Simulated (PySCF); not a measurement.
**One shape, several levels: Si2H5OF (SMILES O[SiH](F)[SiH3])**

Aim: a comparison of 6 runs (HF/3-21G, HF/6-31G*, HF/cc-pVDZ, HF/def2-SVP, B3LYP/6-31G*, PBE0/def2-SVP) of Si2H5OF. Input form: a Python script.

Program for the calculation: PySCF 2.14.0.

## 1. The molecule

Si2H5OF: 9 atoms, total charge 0, spin state singlet. SMILES: `O[SiH](F)[SiH3]`. Geometry: relaxed at PBE0-D4/def2-TZVP. This is one conformer, not always the lowest.

Bond lengths: O1–Si2 1.636 Å, Si2–F3 1.603 Å, Si2–Si4 2.339 Å, O1–H5 0.959 Å, Si2–H6 1.488 Å, Si4–H7 1.487 Å, Si4–H8 1.487 Å, Si4–H9 1.486 Å. Some angles: O1–Si2–F3 110.2°, O1–Si2–Si4 106.9°, F3–Si2–Si4 109.3°, O1–Si2–H6 110.6°, F3–Si2–H6 105.0°, Si4–Si2–H6 114.9°, Si2–O1–H5 118.9°, Si2–Si4–H7 109.6°, Si2–Si4–H8 109.5°, Si2–Si4–H9 110.3°.

## 2. Energy and forces at HF/3-21G (run 1)

Input file job.py:

```python
# O[SiH](F)[SiH3]
import pyscf.grad
from pyscf import gto, scf

mol = gto.M(
    atom='''
O       -0.392500      -0.610800       1.768100
Si      -0.831500      -0.160600       0.257700
F       -1.775600       1.133800       0.319400
Si       1.135000       0.371100      -0.891700
H       -1.050500      -1.005600       2.343000
H       -1.664600      -1.215400      -0.380600
H        0.798700       0.860600      -2.255200
H        1.981700      -0.845200      -1.013900
H        1.887800       1.425600      -0.163800
''',
    verbose=4,
    charge=0,
    spin=0,
    basis='3-21g',
    max_memory=1860,
)

hf = scf.RHF(mol)
hf.conv_tol = 1e-10
hf.kernel()
if not hf.converged:
    hf = hf.newton().run(hf.mo_coeff, hf.mo_occ)

etot = hf.e_tot
print('E = %.10f Eh' % etot)
grad = hf.Gradients().kernel()
dip = hf.dip_moment()
pop, q = hf.mulliken_pop()
```

Run with:

```sh
$ OMP_NUM_THREADS=1 python job.py
```

Log:

```text
PySCF version 2.14.0

[... 63 lines left out ...]
converged SCF energy = -751.129727618052
[... 12 lines left out ...]
Dipole moment(X, Y, Z, Debye): -0.59644, -1.87202,  0.15935
[... 64 lines left out ...]
charge of    8H =     -0.13944
```

Run time: 1.4 s. Hardware: 1 thread of Arm Neoverse V2, shared host; peak memory 0.12 GiB.

## 3. Energy and forces at HF/6-31G(d) (spherical functions) (run 2)

Input file calc.py:

```python
from pyscf import gto, scf

mol = gto.Mole()
mol.atom = '''
O   -0.392500  -0.610800   1.768100
Si  -0.831500  -0.160600   0.257700
F   -1.775600   1.133800   0.319400
Si   1.135000   0.371100  -0.891700
H   -1.050500  -1.005600   2.343000
H   -1.664600  -1.215400  -0.380600
H    0.798700   0.860600  -2.255200
H    1.981700  -0.845200  -1.013900
H    1.887800   1.425600  -0.163800
'''
mol.verbose = 3
mol.max_memory = 1860
mol.spin = 0
mol.basis = '6-31g*'
mol.build()

calc0 = scf.RHF(mol)
calc0.conv_tol = 1e-10
calc0.kernel()
if not calc0.converged:
    calc0 = calc0.newton().run(calc0.mo_coeff, calc0.mo_occ)

e_final = calc0.e_tot
print(f'total energy: {e_final:.8f} hartree')
grad = calc0.nuc_grad_method().kernel()
calc0.analyze()
```

Run with:

```sh
$ OMP_NUM_THREADS=1 python calc.py
```

Log:

```text
converged SCF energy = -755.136895328553
[... 18 lines left out ...]
MO #9   energy= -4.28127646252421  occ= 2
[... 12 lines left out ...]
MO #22  energy= -0.513158520088274 occ= 2
[... 12 lines left out ...]
MO #35  energy= 0.389747258781142  occ= 0
[... 12 lines left out ...]
MO #48  energy= 0.914044240309349  occ= 0
[... 12 lines left out ...]
MO #61  energy= 1.65331045721632   occ= 0
[... 12 lines left out ...]
MO #74  energy= 3.22668987694935   occ= 0
[... 10 lines left out ...]
Dipole moment(X, Y, Z, Debye): -0.49513, -1.59818,  0.30195
```

It took 6.3 s on 1 thread of Arm Neoverse V2, shared host; peak memory 0.15 GiB.

Runs 3 to 5 aren't shown in full; the table further down has their settings and results.

## 4. Energy and gradient at PBE0/def2-SVP (run 6)

Input file job.py:

```python
import pyscf.grad
from pyscf import gto, dft

mol = gto.M(
    atom=[
    ('O', (-0.392500, -0.610800, 1.768100)),
    ('Si', (-0.831500, -0.160600, 0.257700)),
    ('F', (-1.775600, 1.133800, 0.319400)),
    ('Si', (1.135000, 0.371100, -0.891700)),
    ('H', (-1.050500, -1.005600, 2.343000)),
    ('H', (-1.664600, -1.215400, -0.380600)),
    ('H', (0.798700, 0.860600, -2.255200)),
    ('H', (1.981700, -0.845200, -1.013900)),
    ('H', (1.887800, 1.425600, -0.163800)),
],
    verbose=4,
    basis='def2-svp',
    max_memory=1860,
)

mf = dft.RKS(mol)
mf.xc = 'pbe0'
mf.grids.level = 5
mf.conv_tol = 1e-10
mf.kernel()
if not mf.converged:
    mf = mf.newton().run(mf.mo_coeff, mf.mo_occ)

energy = mf.e_tot
print(f'total energy: {energy:.8f} hartree')
grad = mf.Gradients().kernel()
mf.analyze()
```

Run with:

```sh
$ OMP_NUM_THREADS=1 python job.py
```

Log:

```text
PySCF version 2.14.0

[... 102 lines left out ...]
MO #4   energy= -19.2247559761621  occ= 2
[... 16 lines left out ...]
MO #21  energy= -0.378783695847204 occ= 2
[... 16 lines left out ...]
MO #38  energy= 0.335929963270066  occ= 0
[... 16 lines left out ...]
MO #55  energy= 0.923114189635955  occ= 0
[... 16 lines left out ...]
MO #72  energy= 1.73096825955058   occ= 0
[... 16 lines left out ...]
MO #89  energy= 3.69396073384638   occ= 0
[... 101 lines left out ...]
Dipole moment(X, Y, Z, Debye): -0.39747, -1.42620,  0.50045
```

Run time: 28 s. Hardware: 1 thread of Arm Neoverse V2, shared host; peak memory 0.87 GiB.

## 5. All runs side by side

```tsv
run	level	Cartesian functions	integration grid	energy (Eh)	dipole moment (D)	HOMO energy (eV)	LUMO energy (eV)	wall time
1	HF/3-21G	no	–	-751.129728	1.97	-11.19	3.75	1.4 s
2	HF/6-31G* (spherical functions)	no	–	-755.136895	1.70	-11.16	3.46	6.3 s
3	HF/cc-pVDZ	no	–	-755.174379	1.68	-11.20	3.42	6.6 s
4	HF/def2-SVP	no	–	-754.851016	1.71	-11.25	3.52	4.5 s
5	B3LYP/6-31G* (Cartesian functions)	yes	5	-757.150293	1.57	-7.93	0.11	25 s
6	PBE0/def2-SVP	no	5	-756.402925	1.56	-8.24	0.20	28 s
```

## 6. Results

| quantity | value |
| --- | --- |
| run 6: total energy | -756.40292 Eh |
| run 6: dipole moment | 1.56 D |
| run 6: HOMO energy | -8.24 eV |
| run 6: LUMO energy | 0.20 eV |
| run 6: HOMO–LUMO gap | 8.44 eV |
| run 6: largest force on an atom | 0.950 eV/Å |

What this shows: The dipole moment (its size) runs from 1.56 D (PBE0/def2-SVP) to 1.97 D (HF/3-21G). The two ends differ in method and basis. The HOMO–LUMO gap runs from 8.04 eV (B3LYP/6-31G*) to 14.93 eV (HF/3-21G). Totals of different functionals can't be ranked against each other. All runs together took 72 s, the longest 28 s.
